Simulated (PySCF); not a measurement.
# C₅H₉F₃N+: a tour of settings, part 2 of 3

PySCF 2.14.0. Atoms count from 0. The steps go on from the part before.

### Step 4. Indirect couplings: B3LYP/ANO-RCC-VDZP in tetrahydrofuran

The job: settings as JSON, then the geometry in Å.

```
{"job": {"kind": "j", "xc": "B3LYP", "basis": "ANO-RCC-VDZP", "solvent": "tetrahydrofuran", "scf": {"aux": "def2-universal-jkfit"}}, "charge": 1, "multiplicity": 1}
F      1.588343     1.008323     1.315083
C      1.963709     0.313138     0.232292
F      2.667926     1.096370    -0.556981
F      2.740297    -0.685650     0.668027
C      0.720293    -0.258316    -0.477806
C     -0.251302     0.846768    -0.933312
C     -1.436891     0.737227     0.028791
C     -1.490233    -0.753396     0.318437
N     -0.047968    -1.092314     0.505035
H      1.072914    -0.873421    -1.310857
H     -0.568928     0.665599    -1.959076
H      0.213995     1.830501    -0.897337
H     -1.252447     1.302935     0.942262
H     -2.357369     1.102226    -0.417869
H     -2.066895    -1.012058     1.204592
H     -1.873651    -1.305656    -0.540728
H      0.226651    -0.820331     1.460341
H      0.142797    -2.095628     0.407449
```

Level: B3LYP/ANO-RCC-VDZP indirect spin-spin coupling, non-relativistic, IEF-PCM tetrahydrofuran.

What it wrote:

```text
final grid: 150192 points
cycle   1  E = -550.0948490112  dE =  1.607e+00  |g| = 9.329e-01  |ddm| = 5.741e+00
cycle   2  E = -549.8930667738  dE =  2.018e-01  |g| = 1.471e+00  |ddm| = 1.627e+00
cycle   3  E = -550.2571927619  dE = -3.641e-01  |g| = 6.492e-02  |ddm| = 9.394e-01
cycle   4  E = -550.2577613314  dE = -5.686e-04  |g| = 4.134e-02  |ddm| = 9.621e-02
cycle   5  E = -550.2581365722  dE = -3.752e-04  |g| = 7.082e-03  |ddm| = 3.815e-02
cycle   6  E = -550.2581464982  dE = -9.926e-06  |g| = 1.692e-03  |ddm| = 6.345e-03
cycle   7  E = -550.2581470438  dE = -5.456e-07  |g| = 5.278e-04  |ddm| = 1.595e-03
cycle   8  E = -550.2581470961  dE = -5.233e-08  |g| = 1.318e-04  |ddm| = 4.288e-04
cycle   9  E = -550.2581470996  dE = -3.455e-09  |g| = 3.665e-05  |ddm| = 1.358e-04
cycle  10  E = -550.2581470998  dE = -2.112e-10  |g| = 1.303e-05  |ddm| = 2.984e-05
converged SCF energy = -550.2581470998

Indirect spin-spin couplings (Hz)
  i      j    bonds     total        FC       PSO       DSO        SD
  0 F    1 C    1   -167.525  -140.285   -36.767     1.582     7.945
  0 F    2 F    2    224.199   201.375   -18.981    -0.202    42.008
  0 F    3 F    2    240.218   228.889   -32.482    -0.076    43.888
  0 F    4 C    2     37.343    37.426    -1.582     0.214     1.284
  0 F    5 C    3      0.581     0.821    -0.305     0.161    -0.096
  0 F    6 C    4      2.264     2.171    -0.017     0.152    -0.042
  0 F    7 C    4     -0.316    -0.228    -0.008    -0.049    -0.031
  0 F    8 N    3     -0.424    -0.792     0.404    -0.081     0.046
  0 F    9 H    3     25.310    26.092     1.176    -1.933    -0.026
  0 F   11 H    4      2.172     1.319    -0.042     1.163    -0.268
  0 F   12 H    5      4.357     4.061    -1.428     1.632     0.092
  0 F   13 H    5      1.575     1.684     0.682    -0.783    -0.007
  0 F   14 H    5      0.417     0.476     0.276    -0.319    -0.016
  0 F   15 H    5      2.233     2.443     0.990    -1.133    -0.068
  0 F   16 H    4     -1.146    -1.936    -1.403     2.683    -0.490
  0 F   17 H    4      0.671     0.591     1.546    -1.221    -0.245
  1 C    2 F    1   -160.494  -123.260   -44.414     1.536     5.643
  1 C    3 F    1   -170.661  -142.343   -37.655     1.543     7.793
  1 C    9 H    2     -5.917    -6.139    -0.254     0.476         -
  1 C   10 H    3      6.994     6.981     0.115    -0.101         -
  1 C   11 H    3      6.638     6.468    -0.364     0.534         -
  1 C   13 H    4     -0.324    -0.288     0.190    -0.226         -
  1 C   14 H    4      0.703     0.726     0.159    -0.181         -
  1 C   15 H    4     -0.249    -0.252     0.191    -0.188         -
  1 C   16 H    3      6.708     6.522    -0.487     0.673         -
  1 C   17 H    3      0.905     0.900     0.005    -0.001         -
  2 F    3 F    2    211.821   192.191   -21.060    -0.306    40.996
  2 F    4 C    2     42.503    45.211    -3.227     0.187     0.332
  2 F    5 C    3      0.538     0.774    -0.325     0.140    -0.051
  2 F    6 C    4      0.424     0.212     0.384    -0.167    -0.005
  2 F    7 C    4      0.734     0.812     0.156    -0.279     0.044
  2 F    8 N    3     -2.276    -1.698    -0.399     0.120    -0.298
  2 F    9 H    3      1.129     0.704     0.578     0.289    -0.442
  2 F   11 H    4      4.195     3.713    -0.695     1.555    -0.378
  2 F   12 H    5      0.157     0.021     0.751    -0.514    -0.101
  2 F   14 H    5      3.367     3.628     0.981    -1.235    -0.008
  2 F   15 H    5     -0.192    -0.073     0.848    -1.017     0.050
  2 F   16 H    4     -1.314    -0.288     0.355    -1.367    -0.015
  2 F   17 H    4     -0.340    -0.033     1.138    -1.448     0.003
  3 F    4 C    2     31.417    32.944    -2.819     0.196     1.097
  3 F    5 C    3      4.454     3.779     0.362    -0.288     0.601
  3 F    6 C    4      0.375     0.564     0.089    -0.248    -0.030
  3 F    8 N    3      0.698     0.466     0.279    -0.075     0.028
  3 F    9 H    3      4.968     4.252     0.781     0.436    -0.502
  3 F   10 H    4      2.812     2.821     1.174    -1.278     0.094
  3 F   11 H    4     -1.483    -0.681     0.556    -1.330    -0.029
  3 F   13 H    5      2.976     3.135     1.103    -1.287     0.025
  3 F   15 H    5      0.262     0.391     0.854    -0.918    -0.066
  3 F   16 H    4      1.532     0.545     0.041     1.292    -0.346
  3 F   17 H    4      0.462     0.413    -0.386     0.586    -0.151
  4 C    9 H    1    138.541   137.296    -0.089     1.334         -
  4 C   10 H    2     -1.780    -1.691    -0.220     0.131         -
  4 C   11 H    2     -0.856    -0.942    -0.063     0.148         -
  4 C   12 H    3      0.437     0.500    -0.096     0.032         -
  4 C   13 H    3      8.131     8.218     0.243    -0.331         -
  4 C   14 H    3      8.795     8.902     0.285    -0.392         -
  4 C   15 H    3      0.535     0.502    -0.036     0.068         -
  4 C   16 H    2     -4.190    -4.321     0.057     0.073         -
  4 C   17 H    2     -0.077    -0.070     0.074    -0.081         -
  5 C    9 H    2     -1.802    -1.777    -0.064     0.040         -
  5 C   10 H    1    112.262   110.637     0.644     0.981         -
  5 C   11 H    1    115.379   113.741     0.578     1.060         -
  5 C   12 H    2     -3.547    -3.528    -0.009    -0.010         -
  5 C   13 H    2     -1.438    -1.471     0.110    -0.077         -
  5 C   14 H    3      8.809     8.937     0.305    -0.433         -
  5 C   15 H    3      1.681     1.695    -0.077     0.062         -
  5 C   16 H    3     -0.088    -0.040     0.137    -0.185         -
  5 C   17 H    3      4.342     4.462     0.336    -0.457         -
  6 C    9 H    3      2.547     2.641     0.224    -0.318         -
  6 C   10 H    2     -3.830    -3.814     0.045    -0.061         -
  6 C   11 H    2     -2.522    -2.571     0.072    -0.023         -
  6 C   12 H    1    110.174   108.485     0.705     0.983         -
  6 C   13 H    1    114.608   113.025     0.692     0.891         -
  6 C   14 H    2     -0.925    -0.840     0.054    -0.139         -
  6 C   15 H    2     -3.985    -3.885    -0.014    -0.086         -
  6 C   16 H    3      0.205     0.224    -0.068     0.049         -
  6 C   17 H    3      7.411     7.555     0.415    -0.560         -
  7 C    9 H    3      0.366     0.420     0.120    -0.173         -
  7 C   10 H    3      0.391     0.487    -0.058    -0.038         -
  7 C   11 H    3      8.896     8.992     0.299    -0.396         -
  7 C   12 H    2     -4.698    -4.542    -0.102    -0.053         -
  7 C   13 H    2      2.361     2.348     0.116    -0.104         -
  7 C   14 H    1    129.014   127.956     0.175     0.883         -
  7 C   15 H    1    125.717   124.629     0.158     0.930         -
  7 C   16 H    2     -3.573    -3.579     0.093    -0.087         -
  7 C   17 H    2     -0.790    -0.804     0.276    -0.263         -
  8 N    9 H    2     -1.424    -1.380    -0.018    -0.027         -
  8 N   10 H    3     -0.278    -0.282    -0.075     0.079         -
  8 N   11 H    3     -2.968    -3.001    -0.091     0.123         -
  8 N   12 H    3     -0.589    -0.593     0.035    -0.031         -
  8 N   13 H    3     -7.542    -7.585    -0.129     0.171         -
  8 N   14 H    2     -2.061    -1.983    -0.105     0.027         -
  8 N   15 H    2      0.118     0.148    -0.035     0.005         -
  8 N   16 H    1    -61.823   -59.990    -1.363    -0.470         -
  8 N   17 H    1    -66.135   -64.366    -1.367    -0.402         -
  9 H   10 H    3     12.000    11.612    -0.604     0.993         -
  9 H   11 H    3      2.653     2.987     0.959    -1.293         -
  9 H   12 H    4     -0.998    -0.500     1.384    -1.882         -
  9 H   13 H    4     -0.410    -0.057     1.109    -1.462         -
  9 H   14 H    4     -1.113    -0.670     1.378    -1.821         -
  9 H   16 H    3      7.909     8.519     1.872    -2.482         -
  9 H   17 H    3      7.023     6.657    -0.492     0.858         -
 10 H   11 H    2    -20.149   -19.944     1.541    -1.746         -
 10 H   12 H    3     12.405    13.095     1.766    -2.457         -
 10 H   13 H    3      7.850     7.673    -0.088     0.265         -
 10 H   14 H    4     -1.000    -0.522     1.297    -1.775         -
 10 H   16 H    4     -0.966    -0.438     1.619    -2.147         -
 10 H   17 H    4     -0.397    -0.066     0.998    -1.329         -
 11 H   12 H    3      8.472     8.208    -0.329     0.594         -
 11 H   13 H    3      0.525     0.748     0.700    -0.923         -
 11 H   14 H    4      0.845     1.271     1.347    -1.773         -
 11 H   15 H    4     -0.739    -0.296     1.279    -1.722         -
 11 H   16 H    4     -0.437    -0.167     0.722    -0.992         -
 11 H   17 H    4     -0.880    -0.340     1.712    -2.252         -
 12 H   13 H    2    -19.475   -19.170     1.772    -2.077         -
 12 H   14 H    3      6.242     6.155     0.046     0.041         -
 12 H   15 H    3     13.257    14.038     1.875    -2.657         -
 12 H   16 H    4      0.192    -0.219    -1.122     1.533         -
 12 H   17 H    4     -0.994    -0.488     1.656    -2.162         -
 13 H   14 H    3      0.382     0.609     0.747    -0.975         -
 13 H   15 H    3      5.179     5.100     0.125    -0.045         -
 13 H   16 H    4     -1.023    -0.560     1.309    -1.772         -
 13 H   17 H    4      1.347     1.836     1.632    -2.121         -
 14 H   15 H    2    -17.372   -16.903     1.807    -2.276         -
 14 H   16 H    3      5.460     5.209    -0.274     0.524         -
 14 H   17 H    3      0.150     0.412     0.870    -1.132         -
 15 H   16 H    3     12.215    12.966     2.278    -3.029         -
 15 H   17 H    3      5.319     5.205     0.039     0.075         -
 16 H   17 H    2    -19.580   -19.124     2.607    -3.063         -
```

Wall time 89 s (1 thread of Arm Neoverse N1, shared host); peak memory 0.94 GiB.

The basis is not made for couplings: without tight functions at the nuclei these values are rough.

In short: J(F0,F2) 225.4 Hz, J(F0,C1) -166.2 Hz, J(C4,H9) 138.5 Hz (means over like pairs).

### Step 5. Excited states and response: wB97X-D/IGLO-II

Same as in step 4 but for these lines:

```diff
@@ -1,2 +1,2 @@
-{"job": {"kind": "j", "xc": "B3LYP", "basis": "ANO-RCC-VDZP", "solvent": "tetrahydrofuran", "scf": {"aux": "def2-universal-jkfit"}}, "charge": 1, "multiplicity": 1}
+{"job": {"kind": "uv", "xc": "wB97X-D", "basis": "IGLO-II", "nstates": 1, "ntriplets": 0, "tda": false, "scf": {"max_cycle": 2}}, "charge": 1, "multiplicity": 1}
 F      1.588343     1.008323     1.315083
```

With the program's defaults for keys left out, this is: TDDFT wB97X-D/IGLO-II, vertical, gas phase, core orbitals frozen in the response.

What it wrote:

```text
final grid: 150192 points
cycle   1  E = -549.7758810930  dE =  2.092e+00  |g| = 1.070e+00  |ddm| = 3.152e+00
cycle   2  E = -549.7536040479  dE =  2.228e-02  |g| = 1.278e+00  |ddm| = 1.230e+00
SCF not converged, last energy = -549.7536040479
```

Run time: 16 s. Hardware: 1 thread of Arm Neoverse N1, shared host; peak memory 0.91 GiB.

Diagnosis: The cap of 2 cycles ended the SCF at a gradient of 1.3e+00. Cure: raise the cap. Numbers printed on the way are no properties of the molecule.

### Step 6. J couplings: PW91/ANO-RCC-VDZP

Same as in step 5 but for these lines:

```diff
@@ -1,2 +1,2 @@
-{"job": {"kind": "uv", "xc": "wB97X-D", "basis": "IGLO-II", "nstates": 1, "ntriplets": 0, "tda": false, "scf": {"max_cycle": 2}}, "charge": 1, "multiplicity": 1}
+{"job": {"kind": "j", "xc": "PW91", "basis": "ANO-RCC-VDZP", "scf": {"conv": 1e-08}}, "charge": 1, "multiplicity": 1}
 F      1.588343     1.008323     1.315083
```

Method: PW91/ANO-RCC-VDZP indirect spin-spin coupling, non-relativistic, gas phase.

What it wrote:

```text
final grid: 150192 points
cycle   1  E = -549.8122043493  dE =  1.499e+00  |g| = 9.543e-01  |ddm| = 5.763e+00
cycle   2  E = -549.3653712908  dE =  4.468e-01  |g| = 1.894e+00  |ddm| = 2.107e+00
cycle   3  E = -549.9846382884  dE = -6.193e-01  |g| = 1.245e-01  |ddm| = 1.338e+00
cycle   4  E = -549.9873493430  dE = -2.711e-03  |g| = 7.036e-02  |ddm| = 1.918e-01
cycle   5  E = -549.9884294594  dE = -1.080e-03  |g| = 1.497e-02  |ddm| = 7.363e-02
cycle   6  E = -549.9884760409  dE = -4.658e-05  |g| = 4.709e-03  |ddm| = 1.549e-02
cycle   7  E = -549.9884797599  dE = -3.719e-06  |g| = 1.265e-03  |ddm| = 4.154e-03
cycle   8  E = -549.9884800393  dE = -2.793e-07  |g| = 1.965e-04  |ddm| = 9.906e-04
cycle   9  E = -549.9884800453  dE = -6.040e-09  |g| = 9.193e-05  |ddm| = 2.166e-04
converged SCF energy = -549.9884800453

Indirect spin-spin couplings (Hz)
  i      j    bonds     total        FC       PSO       DSO        SD
  0 F    1 C    1   -215.333  -186.146   -37.803     1.578     7.038
  0 F    2 F    2    175.757   151.360   -20.527    -0.213    45.138
  0 F    3 F    2    180.528   171.359   -37.115    -0.090    46.375
  0 F    4 C    2     37.339    37.435    -1.630     0.212     1.322
  0 F    5 C    3     -0.350    -0.065    -0.365     0.160    -0.079
  0 F    6 C    4      1.947     1.850    -0.025     0.150    -0.028
  0 F    7 C    4     -0.191    -0.094    -0.012    -0.051    -0.033
  0 F    8 N    3      0.640     0.271     0.415    -0.080     0.034
  0 F    9 H    3     19.302    19.918     1.236    -1.934     0.083
  0 F   11 H    4      1.937     1.020     0.000     1.158    -0.242
  0 F   12 H    5      3.729     3.367    -1.339     1.624     0.078
  0 F   13 H    5      1.439     1.518     0.724    -0.786    -0.016
  0 F   14 H    5      0.461     0.488     0.315    -0.324    -0.018
  0 F   15 H    5      2.034     2.224     1.016    -1.137    -0.068
  0 F   16 H    4      0.474    -0.475    -1.201     2.679    -0.529
  0 F   17 H    4      0.568     0.420     1.625    -1.222    -0.254
  1 C    2 F    1   -218.106  -177.233   -47.213     1.531     4.809
  1 C    3 F    1   -221.431  -190.494   -39.366     1.538     6.891
  1 C    9 H    2     -5.545    -5.745    -0.283     0.483         -
  1 C   10 H    3      6.680     6.677     0.103    -0.101         -
  1 C   11 H    3      6.565     6.406    -0.375     0.533         -
  1 C   13 H    4     -0.337    -0.297     0.186    -0.226         -
  1 C   14 H    4      0.713     0.740     0.156    -0.182         -
  1 C   15 H    4     -0.257    -0.252     0.184    -0.189         -
  1 C   16 H    3      6.669     6.496    -0.501     0.673         -
  1 C   17 H    3      0.837     0.839    -0.003     0.000         -
  2 F    3 F    2    164.671   141.576   -21.071    -0.318    44.484
  2 F    4 C    2     38.993    41.888    -3.328     0.185     0.249
  2 F    5 C    3     -0.227     0.030    -0.383     0.139    -0.013
  2 F    6 C    4      0.524     0.237     0.449    -0.168     0.007
  2 F    7 C    4      0.650     0.707     0.175    -0.280     0.048
  2 F    8 N    3     -1.269    -0.563    -0.577     0.121    -0.250
  2 F    9 H    3      0.395     0.018     0.576     0.293    -0.491
  2 F   11 H    4      3.394     2.883    -0.661     1.550    -0.379
  2 F   14 H    5      3.000     3.267     0.986    -1.239    -0.014
  2 F   16 H    4     -1.090     0.026     0.304    -1.371    -0.049
  2 F   17 H    4     -0.209     0.091     1.170    -1.451    -0.020
  3 F    4 C    2     30.513    32.059    -2.967     0.192     1.229
  3 F    5 C    3      2.521     1.800     0.415    -0.290     0.596
  3 F    6 C    4      0.300     0.517     0.056    -0.250    -0.025
  3 F    7 C    4      0.203     0.207     0.317    -0.226    -0.095
  3 F    8 N    3      1.178     0.922     0.315    -0.074     0.014
  3 F    9 H    3      3.713     2.934     0.866     0.433    -0.521
  3 F   10 H    4      2.677     2.662     1.209    -1.283     0.088
  3 F   11 H    4     -1.400    -0.545     0.549    -1.336    -0.068
  3 F   13 H    5      2.886     3.030     1.119    -1.291     0.027
  3 F   15 H    5      0.255     0.364     0.883    -0.924    -0.068
  3 F   16 H    4      1.722     0.611     0.176     1.285    -0.351
  3 F   17 H    4      0.438     0.321    -0.290     0.581    -0.174
  4 C    9 H    1    128.417   127.194    -0.139     1.361         -
  4 C   10 H    2     -1.634    -1.525    -0.241     0.132         -
  4 C   11 H    2      0.094     0.020    -0.077     0.151         -
  4 C   12 H    3      0.407     0.474    -0.100     0.032         -
  4 C   13 H    3      8.134     8.221     0.243    -0.331         -
  4 C   14 H    3      8.544     8.650     0.286    -0.392         -
  4 C   15 H    3      0.514     0.483    -0.035     0.066         -
  4 C   16 H    2     -3.131    -3.296     0.085     0.081         -
  4 C   17 H    2      0.809     0.797     0.089    -0.077         -
  5 C    9 H    2     -0.957    -0.933    -0.067     0.043         -
  5 C   10 H    1    104.054   102.446     0.618     0.990         -
  5 C   11 H    1    111.020   109.470     0.485     1.064         -
  5 C   12 H    2     -3.273    -3.259    -0.005    -0.009         -
  5 C   13 H    2     -1.227    -1.269     0.118    -0.077         -
  5 C   14 H    3      8.486     8.621     0.297    -0.433         -
  5 C   15 H    3      1.491     1.513    -0.083     0.061         -
  5 C   16 H    3     -0.090    -0.043     0.136    -0.183         -
  5 C   17 H    3      4.280     4.405     0.331    -0.456         -
  6 C    9 H    3      2.360     2.459     0.219    -0.318         -
  6 C   10 H    2     -3.576    -3.567     0.050    -0.060         -
  6 C   11 H    2     -2.133    -2.192     0.082    -0.023         -
  6 C   12 H    1    103.348   101.695     0.662     0.990         -
  6 C   13 H    1    109.609   108.100     0.615     0.894         -
  6 C   14 H    2     -0.472    -0.387     0.052    -0.137         -
  6 C   15 H    2     -3.704    -3.606    -0.015    -0.083         -
  6 C   16 H    3      0.140     0.163    -0.072     0.050         -
  6 C   17 H    3      7.230     7.393     0.396    -0.559         -
  7 C    9 H    3      0.331     0.379     0.126    -0.174         -
  7 C   10 H    3      0.203     0.307    -0.066    -0.039         -
  7 C   11 H    3      8.925     9.018     0.302    -0.396         -
  7 C   12 H    2     -4.360    -4.188    -0.120    -0.053         -
  7 C   13 H    2      2.875     2.866     0.112    -0.103         -
  7 C   14 H    1    120.579   119.532     0.149     0.899         -
  7 C   15 H    1    117.738   116.660     0.129     0.949         -
  7 C   16 H    2     -2.722    -2.746     0.108    -0.084         -
  7 C   17 H    2      0.042     0.011     0.291    -0.261         -
  8 N    9 H    2     -1.983    -1.942    -0.014    -0.028         -
  8 N   10 H    3     -0.238    -0.243    -0.074     0.079         -
  8 N   11 H    3     -3.359    -3.392    -0.090     0.123         -
  8 N   12 H    3     -0.579    -0.583     0.035    -0.031         -
  8 N   13 H    3     -8.175    -8.215    -0.131     0.171         -
  8 N   14 H    2     -2.294    -2.221    -0.100     0.028         -
  8 N   15 H    2     -0.003     0.030    -0.038     0.005         -
  8 N   16 H    1    -55.887   -54.046    -1.360    -0.481         -
  8 N   17 H    1    -58.310   -56.423    -1.472    -0.415         -
  9 H   10 H    3     11.432    11.048    -0.612     0.996         -
  9 H   11 H    3      2.565     2.898     0.948    -1.281         -
  9 H   12 H    4     -1.021    -0.524     1.383    -1.881         -
  9 H   13 H    4     -0.396    -0.045     1.112    -1.462         -
  9 H   14 H    4     -1.136    -0.696     1.382    -1.822         -
  9 H   16 H    3      7.997     8.601     1.864    -2.468         -
  9 H   17 H    3      6.687     6.317    -0.492     0.863         -
 10 H   11 H    2    -19.937   -19.729     1.521    -1.729         -
 10 H   12 H    3     11.718    12.405     1.766    -2.452         -
 10 H   13 H    3      7.333     7.157    -0.090     0.266         -
 10 H   14 H    4     -1.061    -0.583     1.296    -1.775         -
 10 H   16 H    4     -0.966    -0.441     1.617    -2.142         -
 10 H   17 H    4     -0.401    -0.070     0.997    -1.328         -
 11 H   12 H    3      7.975     7.713    -0.334     0.597         -
 11 H   13 H    3      0.277     0.500     0.699    -0.921         -
 11 H   14 H    4      0.759     1.183     1.349    -1.773         -
 11 H   15 H    4     -0.813    -0.371     1.280    -1.722         -
 11 H   16 H    4     -0.455    -0.188     0.720    -0.988         -
 11 H   17 H    4     -0.823    -0.283     1.708    -2.248         -
 12 H   13 H    2    -19.689   -19.379     1.752    -2.063         -
 12 H   14 H    3      5.764     5.678     0.044     0.042         -
 12 H   15 H    3     12.548    13.327     1.873    -2.652         -
 12 H   16 H    4      0.194    -0.215    -1.123     1.533         -
 12 H   17 H    4     -1.093    -0.585     1.650    -2.159         -
 13 H   14 H    3      0.138     0.365     0.743    -0.969         -
 13 H   15 H    3      4.823     4.745     0.119    -0.040         -
 13 H   16 H    4     -1.013    -0.551     1.307    -1.769         -
 13 H   17 H    4      1.632     2.120     1.631    -2.119         -
 14 H   15 H    2    -16.838   -16.381     1.789    -2.246         -
 14 H   16 H    3      5.142     4.891    -0.269     0.520         -
 14 H   17 H    3     -0.064     0.195     0.873    -1.131         -
 15 H   16 H    3     12.153    12.898     2.278    -3.023         -
 15 H   17 H    3      5.185     5.068     0.040     0.077         -
 16 H   17 H    2    -17.089   -16.686     2.616    -3.019         -
```

It took 2.3 min on 1 thread of Arm Neoverse N1, shared host; peak memory 0.73 GiB.

The basis is not made for couplings: without tight functions at the nuclei these values are rough.

This run: J(F0,C1) -218.3 Hz, J(F0,F2) 173.7 Hz, J(C4,H9) 128.4 Hz (means over like pairs).

(Continued in part 3 of 3.)
